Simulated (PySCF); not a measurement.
# C₅H₈Si: core binding energies at several levels of theory

Aim: compute the core binding energies of C₅H₈Si (`C#C/C([SiH3])=C/C`) at several levels, and see how far they spread and what each costs.

Computed with PySCF 2.14.0, with density-fitted response routines of our own, on a single molecule in the gas phase. Atoms count from 0, in the outputs and in this text.

### 1 Starting geometry

14 atoms, charge 0, multiplicity 1; geometry from: PBE0-D3(BJ)/def2-SVP.

Bonds of the start (Å): C0–C1 1.22, C1–C2 1.42, C2–Si3 1.90, C2–C4 1.35, C4–C5 1.49, C0–H6 1.07, Si3–H7 1.49, Si3–H8 1.50, Si3–H9 1.50, C4–H10 1.10, C5–H11 1.10, C5–H12 1.10, C5–H13 1.10.

### 2 Core holes by ΔSCF: SCAN, X2C

The job: settings as JSON, then the geometry in Å.

```
{"job": {"kind": "xps"}, "charge": 0, "multiplicity": 1}
C      2.747495     0.389753     1.472250
C      1.679399     0.217259     0.918588
C      0.442072     0.066726     0.228477
Si     0.104101     1.282146    -1.185625
C     -0.436575    -0.898765     0.582068
C     -1.755988    -1.156770    -0.054151
H      3.689171     0.528820     1.969472
H      1.272764     2.195073    -1.329062
H     -0.111234     0.552316    -2.473503
H     -1.122717     2.091473    -0.906745
H     -0.164337    -1.560769     1.414405
H     -1.804137    -2.186546    -0.446934
H     -2.568652    -1.070134     0.686898
H     -1.977176    -0.467345    -0.881916
```

Method: delta-SCF UKS SCAN, pcX-2 on the ionised atom, pcseg-1 elsewhere, spin-free X2C.

Run with:

```console
> OMP_NUM_THREADS=1 python probes_run.py task.json out
```

This one command runs all jobs of the session in turn.

The log of the run:

```text
ground state, core basis on atom 0 (C), 159 functions
  cycle   1  E = -485.16423438  |g| = 4.73e-01
  cycle   2  E = -485.14364915  |g| = 5.28e-01
  cycle   3  E = -485.22360095  |g| = 1.16e-01
  cycle   4  E = -485.22622450  |g| = 6.74e-02
  cycle   5  E = -485.22732354  |g| = 1.77e-02
  cycle   6  E = -485.22739109  |g| = 9.70e-03
  cycle   7  E = -485.22742043  |g| = 6.95e-04
  cycle   8  E = -485.22741934  |g| = 4.06e-04
  E(ground) = -485.26850352 Eh
hole in C 1s of atom 0
  cycle   1  E = -473.98722655  |g| = 1.51e+00
  cycle   2  E = -472.25269531  |g| = 2.20e+00
  cycle   3  E = -474.34373286  |g| = 6.19e-01
  cycle   4  E = -474.46670485  |g| = 4.24e-01
  cycle   5  E = -474.56673755  |g| = 1.58e-01
  cycle   6  E = -474.57627172  |g| = 8.16e-02
  cycle   7  E = -474.58003087  |g| = 1.93e-02
  cycle   8  E = -474.58034410  |g| = 1.11e-02
  cycle   9  E = -474.58046106  |g| = 6.74e-03
  cycle  10  E = -474.58056798  |g| = 5.75e-03
  cycle  11  E = -474.58060736  |g| = 2.04e-03
  cycle  12  E = -474.58061395  |g| = 9.31e-04
  cycle  13  E = -474.58061467  |g| = 4.04e-04
  E(ion) = -474.62067753 Eh   <S^2> = 0.8337   hole on atom = 1.000   binding energy = 289.742 eV
ground state, core basis on atom 1 (C), 159 functions
  cycle   1  E = -485.22766559  |g| = 6.52e-02
  cycle   2  E = -485.22557621  |g| = 9.34e-02
  cycle   3  E = -485.22728683  |g| = 4.95e-02
  cycle   4  E = -485.22794453  |g| = 9.74e-03
  cycle   5  E = -485.22797344  |g| = 1.55e-03
  cycle   6  E = -485.22797116  |g| = 5.52e-04
  cycle   7  E = -485.22797264  |g| = 1.59e-04
  E(ground) = -485.26922725 Eh
hole in C 1s of atom 1
  cycle   1  E = -473.97632456  |g| = 1.51e+00
  cycle   2  E = -472.75328225  |g| = 2.08e+00
  cycle   3  E = -474.33515651  |g| = 6.76e-01
  cycle   4  E = -474.45669179  |g| = 4.25e-01
  cycle   5  E = -474.53533959  |g| = 1.64e-01
  cycle   6  E = -474.54795910  |g| = 9.21e-02
  cycle   7  E = -474.55300399  |g| = 2.63e-02
  cycle   8  E = -474.55366712  |g| = 1.24e-02
  cycle   9  E = -474.55404139  |g| = 8.43e-03
  cycle  10  E = -474.55438528  |g| = 5.99e-03
  cycle  11  E = -474.55454698  |g| = 4.41e-03
  cycle  12  E = -474.55461453  |g| = 2.78e-03
  cycle  13  E = -474.55464296  |g| = 1.69e-03
  cycle  14  E = -474.55465249  |g| = 8.97e-04
  cycle  15  E = -474.55465347  |g| = 1.20e-03
  cycle  16  E = -474.55465481  |g| = 3.56e-04
  E(ion) = -474.59435715 Eh   <S^2> = 0.9064   hole on atom = 1.000   binding energy = 290.478 eV
ground state, core basis on atom 2 (C), 159 functions
  cycle   1  E = -485.22600262  |g| = 6.01e-02
  cycle   2  E = -485.22531515  |g| = 5.52e-02
  cycle   3  E = -485.22518317  |g| = 5.81e-02
  cycle   4  E = -485.22611492  |g| = 1.18e-02
  cycle   5  E = -485.22614814  |g| = 1.63e-03
  cycle   6  E = -485.22615101  |g| = 5.64e-04
  cycle   7  E = -485.22615146  |g| = 1.12e-04
  E(ground) = -485.26687555 Eh
hole in C 1s of atom 2
  cycle   1  E = -473.95757578  |g| = 1.52e+00
  cycle   2  E = -472.62496953  |g| = 2.16e+00
  cycle   3  E = -474.27818841  |g| = 7.17e-01
  cycle   4  E = -474.37550909  |g| = 5.47e-01
  cycle   5  E = -474.53544931  |g| = 1.64e-01
  cycle   6  E = -474.54706062  |g| = 7.19e-02
  cycle   7  E = -474.55003386  |g| = 2.03e-02
  cycle   8  E = -474.55033734  |g| = 8.45e-03
  cycle   9  E = -474.55044854  |g| = 4.97e-03
  cycle  10  E = -474.55053702  |g| = 4.29e-03
  cycle  11  E = -474.55061066  |g| = 3.57e-03
  cycle  12  E = -474.55069758  |g| = 2.19e-03
  cycle  13  E = -474.55072470  |g| = 1.25e-03
  cycle  14  E = -474.55072937  |g| = 5.37e-04
  cycle  15  E = -474.55073036  |g| = 2.67e-04
  E(ion) = -474.59057195 Eh   <S^2> = 0.8470   hole on atom = 1.000   binding energy = 290.517 eV
ground state, core basis on atom 3 (Si), 170 functions
  cycle   1  E = -485.31656358  |g| = 2.86e-01
  cycle   2  E = -485.31646863  |g| = 4.24e-02
  cycle   3  E = -485.31563222  |g| = 6.41e-02
  cycle   4  E = -485.31665372  |g| = 1.93e-02
  cycle   5  E = -485.31675163  |g| = 2.74e-03
  cycle   6  E = -485.31675246  |g| = 9.19e-04
  cycle   7  E = -485.31675349  |g| = 3.01e-04
  E(ground) = -485.31594304 Eh
hole in Si 1s of atom 3
  cycle   1  E = -416.38968688  |g| = 4.35e+00
  cycle   2  E = -415.97193288  |g| = 2.32e+00
  cycle   3  E = -416.50036813  |g| = 1.21e+00
  cycle   4  E = -417.20902076  |g| = 6.76e-01
  cycle   5  E = -417.35412104  |g| = 4.21e-01
  cycle   6  E = -417.44225076  |g| = 1.33e-01
  cycle   7  E = -417.44990016  |g| = 7.06e-02
  cycle   8  E = -417.45301666  |g| = 1.13e-02
  cycle   9  E = -417.45309374  |g| = 3.83e-03
  cycle  10  E = -417.45310314  |g| = 1.21e-03
  cycle  11  E = -417.45310402  |g| = 4.35e-04
  E(ion) = -417.46035916 Eh   <S^2> = 0.7525   hole on atom = 1.000   binding energy = 1846.444 eV
hole in Si 2p of atom 3
  cycle   1  E = -481.04861874  |g| = 1.23e+00
  cycle   2  E = -480.75862149  |g| = 1.19e+00
  cycle   3  E = -481.24025359  |g| = 4.78e-01
  cycle   4  E = -481.33875167  |g| = 2.71e-01
  cycle   5  E = -481.36966390  |g| = 1.12e-01
  cycle   6  E = -481.37462945  |g| = 5.97e-02
  cycle   7  E = -481.37672238  |g| = 1.53e-02
  cycle   8  E = -481.37687728  |g| = 3.15e-03
  cycle   9  E = -481.37688398  |g| = 9.91e-04
  cycle  10  E = -481.37688398  |g| = 4.51e-04
  E(ion) = -481.38755882 Eh   <S^2> = 0.7523   hole on atom = 1.002   binding energy = 106.897 eV
  2p3/2 = 106.686 eV   2p1/2 = 107.309 eV
ground state, core basis on atom 4 (C), 159 functions
  cycle   1  E = -485.22475999  |g| = 6.03e-02
  cycle   2  E = -485.22455993  |g| = 3.62e-02
  cycle   3  E = -485.22438885  |g| = 4.49e-02
  cycle   4  E = -485.22492999  |g| = 8.19e-03
  cycle   5  E = -485.22494838  |g| = 2.33e-03
  cycle   6  E = -485.22494856  |g| = 8.73e-04
  cycle   7  E = -485.22494954  |g| = 1.47e-04
  E(ground) = -485.26573371 Eh
hole in C 1s of atom 4
  cycle   1  E = -473.95012806  |g| = 1.52e+00
  cycle   2  E = -472.37282781  |g| = 2.23e+00
  cycle   3  E = -474.25787242  |g| = 7.06e-01
  cycle   4  E = -474.31304111  |g| = 6.09e-01
  cycle   5  E = -474.52766683  |g| = 2.22e-01
  cycle   6  E = -474.55204515  |g| = 5.54e-02
  cycle   7  E = -474.55417038  |g| = 1.42e-02
  cycle   8  E = -474.55437120  |g| = 8.72e-03
  cycle   9  E = -474.55446259  |g| = 5.53e-03
  cycle  10  E = -474.55455817  |g| = 4.97e-03
  cycle  11  E = -474.55461869  |g| = 2.68e-03
  cycle  12  E = -474.55464687  |g| = 1.49e-03
  cycle  13  E = -474.55465043  |g| = 6.06e-04
  cycle  14  E = -474.55465204  |g| = 2.66e-04
  E(ion) = -474.59455643 Eh   <S^2> = 0.8449   hole on atom = 1.000   binding energy = 290.378 eV
ground state, core basis on atom 5 (C), 159 functions
  cycle   1  E = -485.22262368  |g| = 5.93e-02
  cycle   2  E = -485.22224519  |g| = 4.21e-02
  cycle   3  E = -485.22210049  |g| = 4.62e-02
  cycle   4  E = -485.22271290  |g| = 1.24e-02
  cycle   5  E = -485.22275006  |g| = 3.56e-03
  cycle   6  E = -485.22275414  |g| = 2.20e-04
  E(ground) = -485.26319874 Eh
hole in C 1s of atom 5
  cycle   1  E = -473.96458581  |g| = 1.50e+00
  cycle   2  E = -472.88820064  |g| = 1.99e+00
  cycle   3  E = -474.29165593  |g| = 6.01e-01
  cycle   4  E = -474.29915290  |g| = 5.93e-01
  cycle   5  E = -474.51503246  |g| = 1.63e-01
  cycle   6  E = -474.51847642  |g| = 1.46e-01
  cycle   7  E = -474.52949656  |g| = 1.91e-02
  cycle   8  E = -474.52969837  |g| = 6.60e-03
  cycle   9  E = -474.52973657  |g| = 2.36e-03
  cycle  10  E = -474.52975411  |g| = 2.00e-03
  cycle  11  E = -474.52976769  |g| = 1.82e-03
  cycle  12  E = -474.52978229  |g| = 1.68e-03
  cycle  13  E = -474.52980515  |g| = 1.53e-03
  cycle  14  E = -474.52985614  |g| = 1.23e-03
  cycle  15  E = -474.52986341  |g| = 9.58e-04
  cycle  16  E = -474.52987604  |g| = 8.32e-04
  cycle  17  E = -474.52988064  |g| = 8.96e-04
  cycle  18  E = -474.52988108  |g| = 7.82e-04
  cycle  19  E = -474.52988066  |g| = 6.26e-04
  cycle  20  E = -474.52988148  |g| = 2.45e-04
  E(ion) = -474.56927940 Eh   <S^2> = 0.7912   hole on atom = 1.000   binding energy = 290.996 eV
```

It took 61 s on 1 thread of Arm Neoverse V2, shared host; peak memory 0.68 GiB.

Binding energies by hole, beside the orbital energy of the ground state; the difference holds orbital relaxation and, for a density functional, its self-interaction error:

| hole | stands for | environment | ΔSCF (eV; 2p as the shell's mean) | −ε (eV) | ⟨S²⟩ |
| --- | --- | --- | --- | --- | --- |
| C1s on C0 | C0 | terminal alkyne carbon | 289.74 | 273.5 | 0.834 |
| C1s on C1 | C1 | alkyne carbon | 290.48 (doubtful) | 273.8 | 0.906 |
| C1s on C2 | C2 | fully substituted alkene carbon | 290.52 | 274.3 | 0.847 |
| Si1s on Si3 | Si3 | silicon bonded to C, 3 H | 1846.44 | 1793.4 | 0.753 |
| Si2p on Si3 | Si3 | silicon bonded to C, 3 H | 106.89 | 96.2 | 0.752 |
| C1s on C4 | C4 | alkene CH | 290.38 | 274.4 | 0.845 |
| C1s on C5 | C5 | allylic methyl carbon | 291.00 | 274.0 | 0.791 |

Doubtful: the ion did not converge, its hole moved, or its ⟨S²⟩ is well above 0.75. Rows just under that mark are hardly safer.

With the spin-orbit splitting: Si3 2p3/2 106.69, 2p1/2 107.31 eV. The table gives each 2p level as the mean over the whole 2p shell (two parts 2p3/2, one part 2p1/2), which differs a little from the single hole in the log.

### 3 Core-electron binding energies: B3LYP, X2C

The job, as its differences from that of step 2:

```diff
@@ -1,2 +1,2 @@
-{"job": {"kind": "xps"}, "charge": 0, "multiplicity": 1}
+{"job": {"kind": "xps", "xc": "B3LYP"}, "charge": 0, "multiplicity": 1}
 C      2.747495     0.389753     1.472250
```

With the program's defaults for keys left out, this is: delta-SCF UKS B3LYP, pcX-2 on the ionised atom, pcseg-1 elsewhere, spin-free X2C.

The log of the run:

```text
ground state, core basis on atom 0 (C), 159 functions
  cycle   1  E = -485.32982179  |g| = 3.94e-01
  cycle   2  E = -485.32695241  |g| = 3.97e-01
  cycle   3  E = -485.37054326  |g| = 7.93e-02
  cycle   4  E = -485.37161473  |g| = 5.19e-02
  cycle   5  E = -485.37233761  |g| = 1.10e-02
  cycle   6  E = -485.37235941  |g| = 5.68e-03
  cycle   7  E = -485.37236773  |g| = 6.04e-04
  cycle   8  E = -485.37236781  |g| = 1.59e-04
  E(ground) = -485.37257828 Eh
hole in C 1s of atom 0
  cycle   1  E = -474.13461453  |g| = 1.51e+00
  cycle   2  E = -472.87471871  |g| = 2.07e+00
  cycle   3  E = -474.56070644  |g| = 5.28e-01
  cycle   4  E = -474.66033766  |g| = 3.10e-01
  cycle   5  E = -474.71505226  |g| = 6.45e-02
  cycle   6  E = -474.71678729  |g| = 2.87e-02
  cycle   7  E = -474.71721035  |g| = 1.02e-02
  cycle   8  E = -474.71729003  |g| = 4.01e-03
  cycle   9  E = -474.71730879  |g| = 2.19e-03
  cycle  10  E = -474.71732436  |g| = 1.54e-03
  cycle  11  E = -474.71732629  |g| = 3.49e-04
  E(ion) = -474.71756261 Eh   <S^2> = 0.7804   hole on atom = 1.000   binding energy = 289.938 eV
ground state, core basis on atom 1 (C), 159 functions
  cycle   1  E = -485.37286484  |g| = 4.60e-02
  cycle   2  E = -485.37242919  |g| = 4.70e-02
  cycle   3  E = -485.37270659  |g| = 3.29e-02
  cycle   4  E = -485.37297352  |g| = 5.43e-03
  cycle   5  E = -485.37298106  |g| = 9.72e-04
  cycle   6  E = -485.37298066  |g| = 1.56e-04
  E(ground) = -485.37314384 Eh
hole in C 1s of atom 1
  cycle   1  E = -474.12545313  |g| = 1.52e+00
  cycle   2  E = -473.16035524  |g| = 2.00e+00
  cycle   3  E = -474.49322474  |g| = 6.64e-01
  cycle   4  E = -474.62634525  |g| = 3.42e-01
  cycle   5  E = -474.68390465  |g| = 1.07e-01
  cycle   6  E = -474.69053610  |g| = 3.01e-02
  cycle   7  E = -474.69101378  |g| = 1.26e-02
  cycle   8  E = -474.69113815  |g| = 4.48e-03
  cycle   9  E = -474.69119649  |g| = 2.64e-03
  cycle  10  E = -474.69123439  |g| = 1.12e-03
  cycle  11  E = -474.69123707  |g| = 4.66e-04
  E(ion) = -474.69140603 Eh   <S^2> = 0.7867   hole on atom = 1.000   binding energy = 290.665 eV
ground state, core basis on atom 2 (C), 159 functions
  cycle   1  E = -485.37060177  |g| = 4.35e-02
  cycle   2  E = -485.37049090  |g| = 2.72e-02
  cycle   3  E = -485.37053525  |g| = 2.38e-02
  cycle   4  E = -485.37067037  |g| = 6.10e-03
  cycle   5  E = -485.37067979  |g| = 8.60e-04
  cycle   6  E = -485.37068043  |g| = 1.58e-04
  E(ground) = -485.37077637 Eh
hole in C 1s of atom 2
  cycle   1  E = -474.10939582  |g| = 1.53e+00
  cycle   2  E = -473.08151187  |g| = 2.04e+00
  cycle   3  E = -474.53525112  |g| = 5.63e-01
  cycle   4  E = -474.58952080  |g| = 4.45e-01
  cycle   5  E = -474.68877914  |g| = 9.26e-02
  cycle   6  E = -474.69238423  |g| = 3.15e-02
  cycle   7  E = -474.69293083  |g| = 8.81e-03
  cycle   8  E = -474.69298853  |g| = 2.86e-03
  cycle   9  E = -474.69300668  |g| = 1.53e-03
  cycle  10  E = -474.69301924  |g| = 1.02e-03
  cycle  11  E = -474.69302072  |g| = 3.54e-04
  E(ion) = -474.69317321 Eh   <S^2> = 0.7737   hole on atom = 1.000   binding energy = 290.552 eV
ground state, core basis on atom 3 (Si), 170 functions
  cycle   1  E = -485.43458426  |g| = 1.64e-01
  cycle   2  E = -485.43464373  |g| = 3.94e-02
  cycle   3  E = -485.43459863  |g| = 3.23e-02
  cycle   4  E = -485.43475424  |g| = 1.75e-02
  cycle   5  E = -485.43482788  |g| = 2.62e-03
  cycle   6  E = -485.43483008  |g| = 7.34e-04
  cycle   7  E = -485.43483132  |g| = 1.36e-04
  E(ground) = -485.43499396 Eh
hole in Si 1s of atom 3
  cycle   1  E = -416.54631218  |g| = 4.39e+00
  cycle   2  E = -416.78648854  |g| = 2.04e+00
  cycle   3  E = -417.31354040  |g| = 7.48e-01
  cycle   4  E = -417.49710811  |g| = 4.99e-01
  cycle   5  E = -417.60985097  |g| = 1.84e-01
  cycle   6  E = -417.62593698  |g| = 5.87e-02
  cycle   7  E = -417.62765723  |g| = 1.86e-02
  cycle   8  E = -417.62785393  |g| = 4.00e-03
  cycle   9  E = -417.62786388  |g| = 6.26e-04
  cycle  10  E = -417.62786390  |g| = 2.73e-04
  E(ion) = -417.62797541 Eh   <S^2> = 0.7519   hole on atom = 1.000   binding energy = 1845.123 eV
hole in Si 2p of atom 3
  cycle   1  E = -481.17477957  |g| = 1.23e+00
  cycle   2  E = -481.13040021  |g| = 1.02e+00
  cycle   3  E = -481.45367685  |g| = 3.09e-01
  cycle   4  E = -481.49066136  |g| = 1.80e-01
  cycle   5  E = -481.50503575  |g| = 5.92e-02
  cycle   6  E = -481.50659677  |g| = 2.64e-02
  cycle   7  E = -481.50698097  |g| = 4.39e-03
  cycle   8  E = -481.50699406  |g| = 8.37e-04
  cycle   9  E = -481.50699360  |g| = 3.65e-04
  E(ion) = -481.50713647 Eh   <S^2> = 0.7524   hole on atom = 1.002   binding energy = 106.882 eV
  2p3/2 = 106.673 eV   2p1/2 = 107.292 eV
ground state, core basis on atom 4 (C), 159 functions
  cycle   1  E = -485.36969491  |g| = 4.57e-02
  cycle   2  E = -485.36950192  |g| = 3.46e-02
  cycle   3  E = -485.36960294  |g| = 2.86e-02
  cycle   4  E = -485.36982226  |g| = 6.78e-03
  cycle   5  E = -485.36983253  |g| = 2.23e-03
  cycle   6  E = -485.36983344  |g| = 3.08e-04
  E(ground) = -485.37014500 Eh
hole in C 1s of atom 4
  cycle   1  E = -474.10016491  |g| = 1.52e+00
  cycle   2  E = -472.85315362  |g| = 2.12e+00
  cycle   3  E = -474.51668386  |g| = 5.56e-01
  cycle   4  E = -474.54755097  |g| = 4.93e-01
  cycle   5  E = -474.68216942  |g| = 1.49e-01
  cycle   6  E = -474.69285514  |g| = 3.03e-02
  cycle   7  E = -474.69343453  |g| = 6.79e-03
  cycle   8  E = -474.69347839  |g| = 3.06e-03
  cycle   9  E = -474.69349642  |g| = 1.79e-03
  cycle  10  E = -474.69351165  |g| = 6.96e-04
  cycle  11  E = -474.69351337  |g| = 4.42e-04
  E(ion) = -474.69383053 Eh   <S^2> = 0.7825   hole on atom = 1.000   binding energy = 290.517 eV
ground state, core basis on atom 5 (C), 159 functions
  cycle   1  E = -485.36773862  |g| = 4.23e-02
  cycle   2  E = -485.36772519  |g| = 1.54e-02
  cycle   3  E = -485.36773519  |g| = 1.36e-02
  cycle   4  E = -485.36777727  |g| = 3.45e-03
  cycle   5  E = -485.36777987  |g| = 3.35e-04
  E(ground) = -485.36813415 Eh
hole in C 1s of atom 5
  cycle   1  E = -474.11322959  |g| = 1.51e+00
  cycle   2  E = -473.53357977  |g| = 1.74e+00
  cycle   3  E = -474.58897934  |g| = 3.85e-01
  cycle   4  E = -474.59909091  |g| = 3.50e-01
  cycle   5  E = -474.66829346  |g| = 6.09e-02
  cycle   6  E = -474.66904344  |g| = 4.84e-02
  cycle   7  E = -474.67023317  |g| = 6.18e-03
  cycle   8  E = -474.67025493  |g| = 1.78e-03
  cycle   9  E = -474.67025774  |g| = 5.49e-04
  cycle  10  E = -474.67025767  |g| = 2.02e-04
  E(ion) = -474.67059466 Eh   <S^2> = 0.7596   hole on atom = 1.000   binding energy = 291.095 eV
```

It took 62 s on 1 thread of Arm Neoverse V2, shared host; peak memory 0.66 GiB.

The holes in one table. −ε is the ground-state orbital energy:

| hole | stands for | environment | ΔSCF (eV; 2p as the shell's mean) | −ε (eV) | ⟨S²⟩ |
| --- | --- | --- | --- | --- | --- |
| C1s on C0 | C0 | terminal alkyne carbon | 289.94 | 276.9 | 0.780 |
| C1s on C1 | C1 | alkyne carbon | 290.66 | 277.1 | 0.787 |
| C1s on C2 | C2 | fully substituted alkene carbon | 290.55 | 277.5 | 0.774 |
| Si1s on Si3 | Si3 | silicon bonded to C, 3 H | 1845.12 | 1802.9 | 0.752 |
| Si2p on Si3 | Si3 | silicon bonded to C, 3 H | 106.88 | 98.8 | 0.752 |
| C1s on C4 | C4 | alkene CH | 290.52 | 277.7 | 0.783 |
| C1s on C5 | C5 | allylic methyl carbon | 291.09 | 277.3 | 0.760 |

With the spin-orbit splitting: Si3 2p3/2 106.67, 2p1/2 107.29 eV. The table gives each 2p level as the mean over the whole 2p shell (two parts 2p3/2, one part 2p1/2), which differs a little from the single hole in the log.

[end of part 1 of 4]
